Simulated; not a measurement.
# ScMo3: a closer look at a trial structure

The task, for ScMo3: compute bands, density of states and charges.

Program: an electronic-structure code. Level of theory: DFT PBE, scalar-relativistic, plane waves, PAW. These are calculated values, not measurements.

1 further run of the same task is left out (set aside as unsound or not needed).

## (1) The structure to begin with

It takes space group Pm-3m (No. 221, cubic). The conventional cell has a = 4.095 Å, b = 4.095 Å, c = 4.095 Å, α = 90.00°, β = 90.00°, γ = 90.00°. Around Sc (site symmetry m-3m) lie 12 Mo at 2.90 Å. Around Mo (site symmetry 4/mmm) lie 4 Sc at 2.90 Å and 8 Mo at 2.90 Å.

As a file:

```cif
data_structure
_symmetry_space_group_name_H-M 'P 1'
_symmetry_Int_Tables_number 1
_cell_length_a 4.0949
_cell_length_b 4.0949
_cell_length_c 4.0949
_cell_angle_alpha 90.000
_cell_angle_beta 90.000
_cell_angle_gamma 90.000
_cell_volume 68.66
loop_
_atom_site_label
_atom_site_type_symbol
_atom_site_fract_x
_atom_site_fract_y
_atom_site_fract_z
_atom_site_occupancy
Sc1 Sc 0.00000 0.00000 0.00000 1
Mo1 Mo 0.00000 0.50000 0.50000 1
Mo2 Mo 0.50000 0.50000 0.00000 1
Mo3 Mo 0.50000 0.00000 0.50000 1
```

It is the end of an earlier relaxation with the same method, from a database cell with other species swapped in; it needn't be the stable form of this composition. At a tolerance of 0.05 Å it has space group Pm-3m (No. 221); it has 17.17 Å³/atom, an uncorrected energy of +0.49 eV/atom over the elements.

## (2) Bands, states and charges

Input file input.yaml:

```yaml
crystal:
  lattice:
    - [4.094912869, 0.0, 0.0]
    - [0.0, 4.094912869, 0.0]
    - [0.0, 0.0, 4.094912869]
  atoms:
    - { symbol: Sc, position: [0.0, 0.0, 0.0] }
    - { symbol: Mo, position: [0.0, 0.5, 0.5] }
    - { symbol: Mo, position: [0.5, 0.5, 0.0] }
    - { symbol: Mo, position: [0.5, 0.0, 0.5] }
basis:
  ecutwfc: 420
kpoints:
  mp_grid: { grid: [12, 12, 12] }
  band_path:
    path:
      - [[0.0, 0.0, 0.0], [0.0, 0.5, 0.0], [0.5, 0.5, 0.0], [0.0, 0.0, 0.0], [0.5, 0.5, 0.5], [0.0, 0.5, 0.0]]
      - [[0.5, 0.5, 0.5], [0.5, 0.5, 0.0]]
    npoints: 14
hamiltonian:
  xc: pbe
scf:
  occupations: { method: gaussian, width: 0.1 }
  n_extra_bands: 10
output:
  forces: true
  stress: true
  eigenvalues: true
  populations: true
  dos: { projected: true, de: 0.02, nscf_kmesh: { grid: [15, 15, 15] } }
  bader: true
  write_density: true
  write_potential: true
  elf: true
  volumetric_format: npy
```

On the command line:

```sh
dft run input.yaml --threads 1 --pin off --max-ram 2560MiB --backend cpu --events-out ev --progress --plain --runs-dir out
```

Log, shortened:

```text
Warning: RAYON_NUM_THREADS=1 ignored (pool sized by the plan → 1); use --threads N
scf.n_extra_bands = 10 over 27 filled bands (N_el = 53.0): the run solves 37 bands
[...]
Pseudopotentials: kind: paw
Pseudopotential: Sc, paw, valence charge 11, recommended cutoff 420 eV (normal), Sc.paw
Pseudopotential: Mo, paw, valence charge 14, recommended cutoff 420 eV (normal), Mo.paw
Functional definition: PBE
[...]
Crystal: 4 atoms, lattice volume = 68.665 Å³
Basis set: ecut = 420 eV, 1357 PW (Γ), exchange–correlation on 60×60×60 points (8 copies of the dense FFT grid, shifted against one another)
Bands: 37, of which v1, the nominal top of the filled ones, is band 27 counted from 1 (26 counted from 0)
Symmetry: 48 space group operations
Space group: Pm-3m (ITA 221), of the structure as read, at distance tolerance 4.1e-5 Å
k-points: 84 of 1728
[...]
SCF iter   1: F=—  HF=-17001.929055 eV  |F-HF|=—  |Δ(HF+E_count)|=         —  Δρ=5.01e-3  dr2=4.03e-2  ethr=1.77e-3  ⟨swp⟩=5.0  Hψ=10478  notcnv=0
[...]
SCF iter   6: F=-17001.924453 eV  HF=-17001.924453 eV  |F-HF|=5.06e-10  |Δ(HF+E_count)|=   3.81e-9  Δρ=3.41e-6  dr2=6.31e-9  ethr=1.89e-10  ⟨swp⟩=10.3  Hψ=17089  notcnv=0
[...]
NSCF: frozen V_eff on 86 k-points
NSCF: frozen V_eff on 120 k-points
SCF converged after 6 iterations
Free energy (F): -17001.924453 eV
[...]
E sigma→0 (E₀):  -17001.905973 eV
Entropy (-TS):   -0.036960 eV (-9.240 meV/atom)
Fermi energy:    17.492688 eV
[...]
--- Forces (eV/Å), atoms counted from 1 ---
  atom   1  Sc    -0.00000000     0.00000000     0.00000000
  atom   2  Mo     0.00000000     0.00000000     0.00000000
  atom   3  Mo    -0.00000000     0.00000000     0.00000000
  atom   4  Mo     0.00000000    -0.00000000     0.00000000
[...]
--- Stress (GPa, compression-positive) ---
       -0.004432      -0.000000      -0.000000
       -0.000000      -0.004432       0.000000
        0.000000       0.000000      -0.004432
  P = ⅓ Tr σ = -0.0044 GPa (-0.044 kbar)
--- Band table (eV; the first three rows and the last of 84) ---
[...]
--- Löwdin populations: 4 sites ---
  site symbol       q [e]
     0     Sc     10.5352
     1     Mo     14.0660
     2     Mo     14.0660
     3     Mo     14.0660
  spilling = 0.005034 (of n_electrons = 53.000000)
--- Bader charges: 4 sites ---
  site symbol  charge [e]  shift [e]
     0     Sc      1.3090     0.0004
     1     Mo     -0.4363     0.0001
     2     Mo     -0.4363     0.0001
     3     Mo     -0.4363     0.0001
  estimated error of the sums over rays = 2.5e-4 e
```

Run time: 1.9 min. Hardware: 1 thread of Intel Xeon at 2.50GHz (Skylake/Cascade Lake), shared host; peak memory 0.49 GiB.

Per atom:

```
atom  Löwdin electrons  Bader charge (e)  Bader volume (Å³)
 Sc1             10.54             +1.31               10.3
 Mo2             14.07             -0.44               19.4
 Mo3             14.07             -0.44               19.4
 Mo4             14.07             -0.44               19.4
```

The Löwdin counts miss 0.27 of the 53 electrons, which the atomic orbitals do not span, so they are no charges.

bands.tsv at the labelled points (eV, zero at the Fermi level; the bands nearest the Fermi level):

| point | band 23 | band 24 | band 25 | band 26 | band 27 | band 28 | band 29 | band 30 |
| --- | --- | --- | --- | --- | --- | --- | --- | --- |
| Γ | -3.53 | -0.11 | -0.11 | -0.11 | 2.12 | 2.12 | 3.48 | 3.60 |
| X | -1.76 | -1.52 | -1.11 | -1.11 | -0.02 | 0.40 | 1.03 | 1.03 |
| M | -1.64 | -1.64 | -1.11 | -1.11 | -0.92 | -0.02 | 0.42 | 0.47 |
| Γ | -3.53 | -0.11 | -0.11 | -0.11 | 2.12 | 2.12 | 3.48 | 3.60 |
| R | -0.93 | -0.23 | -0.23 | -0.23 | 0.39 | 0.39 | 1.21 | 1.30 |
| X | -1.76 | -1.52 | -1.11 | -1.11 | -0.02 | 0.40 | 1.03 | 1.03 |
| R | -0.93 | -0.23 | -0.23 | -0.23 | 0.39 | 0.39 | 1.21 | 1.30 |
| M | -1.64 | -1.64 | -1.11 | -1.11 | -0.92 | -0.02 | 0.42 | 0.47 |

Counts of states by energy window (eV from the Fermi level), total and by projection:

| from | to | total | Sc 3d | Mo 5s | Mo 4d |
| --- | --- | --- | --- | --- | --- |
| -6 | -5 | 0.32 | 0.00 | 0.22 | 0.01 |
| -5 | -4 | 0.95 | 0.02 | 0.48 | 0.29 |
| -4 | -3 | 4.90 | 0.44 | 0.67 | 3.43 |
| -3 | -2 | 5.17 | 0.45 | 0.21 | 4.35 |
| -2 | -1 | 4.58 | 0.38 | 0.17 | 3.84 |
| -1 | 0 | 5.07 | 0.58 | 0.32 | 3.93 |
| 0 | 1 | 5.90 | 1.06 | 0.23 | 4.26 |
| 1 | 2 | 4.20 | 0.57 | 0.13 | 3.20 |
| 2 | 3 | 1.93 | 0.39 | 0.05 | 1.37 |

The solved bands begin to run out at 3.9 eV, so nothing above is shown.

A further 32 or so states lie below the table's range.

Density in a lattice plane of the grid's cell (edges 4.09 and 4.09 Å, at 0.000 of the third edge), which holds Sc and Mo.

Values in e/Å³, 12 rows by 12 columns:
```
6.33 4.65 1.50 0.28 0.17 0.18 0.18 0.18 0.17 0.28 1.50 4.65
2.30 1.50 0.51 0.21 0.20 0.23 0.24 0.23 0.20 0.21 0.51 1.50
0.34 0.28 0.21 0.22 0.31 0.48 0.59 0.48 0.31 0.22 0.21 0.28
0.16 0.17 0.20 0.31 0.73 1.96 2.69 1.96 0.73 0.31 0.20 0.17
0.16 0.18 0.23 0.48 1.96 5.06 6.09 5.06 1.96 0.48 0.23 0.18
0.17 0.18 0.24 0.59 2.69 6.09 6.48 6.09 2.69 0.59 0.24 0.18
0.16 0.18 0.23 0.48 1.96 5.06 6.09 5.06 1.96 0.48 0.23 0.18
0.16 0.17 0.20 0.31 0.73 1.96 2.69 1.96 0.73 0.31 0.20 0.17
0.34 0.28 0.21 0.22 0.31 0.48 0.59 0.48 0.31 0.22 0.21 0.28
2.30 1.50 0.51 0.21 0.20 0.23 0.24 0.23 0.20 0.21 0.51 1.50
6.33 4.65 1.50 0.28 0.17 0.18 0.18 0.18 0.17 0.28 1.50 4.65
7.43 6.33 2.30 0.34 0.16 0.16 0.17 0.16 0.16 0.34 2.30 6.33
```
Columns run along the first of these edges and rows up along the second, over one cell in 12 and 12 even steps from the bottom left corner. Atoms in the plane (fractional): Sc at (0.00, 0.00), Mo at (0.50, 0.50).

ELF in the same plane.

Ten even steps from '0' (0.00) to '9' (0.72):
```
247985112466666421158974
889973113455555431137998
999741123444444432114799
664311223332223332211346
211112222233333222221111
111223223456665432232211
333333235789998753233333
555433247999999974233455
666532358997679985323566
766532359986468995323566
666532358997679985323566
555433247999999974233455
333333235789998753233333
111223223456665432232211
211112222233333222221111
664311223332223332211346
999741123444444432114799
889973113455555431137998
247985112466666421158974
016995212466766421259961
```
Columns run along the first of these edges and rows up along the second, over one cell in 24 and 20 even steps from the bottom left corner. Atoms in the plane (fractional): Sc at (0.00, 0.00), Mo at (0.50, 0.50).

Both are smooth fields of the valence electrons: close to the nuclei they are not physical.

Outside the cores ELF peaks at 0.55 between the atoms, 1.7 Å from Sc.

## (3) A further run, with the input changed

Input file input.yaml:

```yaml
crystal:
  lattice:
    - [4.094912869, 0.0, 0.0]
    - [0.0, 4.094912869, 0.0]
    - [0.0, 0.0, 4.094912869]
  atoms:
    - { symbol: Sc, position: [0.0, 0.0, 0.0] }
    - { symbol: Mo, position: [0.0, 0.5, 0.5] }
    - { symbol: Mo, position: [0.5, 0.5, 0.0] }
    - { symbol: Mo, position: [0.5, 0.0, 0.5] }
basis:
  ecutwfc: 420
kpoints:
  mp_grid: { grid: [12, 12, 12] }
hamiltonian:
  xc: pbe
  hubbard: { sites: [{ species: Sc, l: f, u_eff: 4.0 }] }
scf:
  occupations: { method: gaussian, width: 0.1 }
  max_iter: 50
output:
  forces: true
  eigenvalues: true
  stress: true
```

On the command line:

```sh
dft run input.yaml --threads 1 --pin off --max-ram 2560MiB --backend cpu --events-out ev --progress --plain --runs-dir out
```

Log:

```text
Error: inconsistent input (hamiltonian.hubbard.sites[].l, hamiltonian.hubbard.sites[].shell): the file of Sc doesn't list 4f, and it can't be added: PBE doesn't bind the shell 4f of the free atom, whose level lies at +1.03 eV. Type an atom or ion with it (hamiltonian.pseudopotentials.projection_atoms), take another file or name another shell
```

Wall time 0.81 s (1 thread of Intel Xeon at 2.50GHz (Skylake/Cascade Lake), shared host); peak memory 0.086 GiB.

## (4) What went wrong

The program refused the input before any cycle. The line that matters: «inconsistent input (hamiltonian.hubbard.sites[].l, hamiltonian.hubbard.sites[].shell): the file of Sc doesn't list 4f, and it can't be added: PBE doesn't bind the shell 4f of the free atom, whose level lies at +1.03 eV ...»

Look at the input: hamiltonian.hubbard.sites is [{species: Sc, l: f, u_eff: 4.0}]. There is no such shell to put a U on.

What to do: delete hamiltonian.hubbard.sites.

## (5) What came out

```
                 quantity                 value
                      gap          none (metal)
states at the Fermi level  7.00 per eV per cell
            Bader charges  Sc +1.31, Mo -0.44 e
```

Bands cross the Fermi level: a metal at this level of theory. Of the projected weight within 0.25 eV of the Fermi level, the largest part is Mo 4d (76 %). Bader charges reach 1.3 e, so charge transfer in this metal is strong.
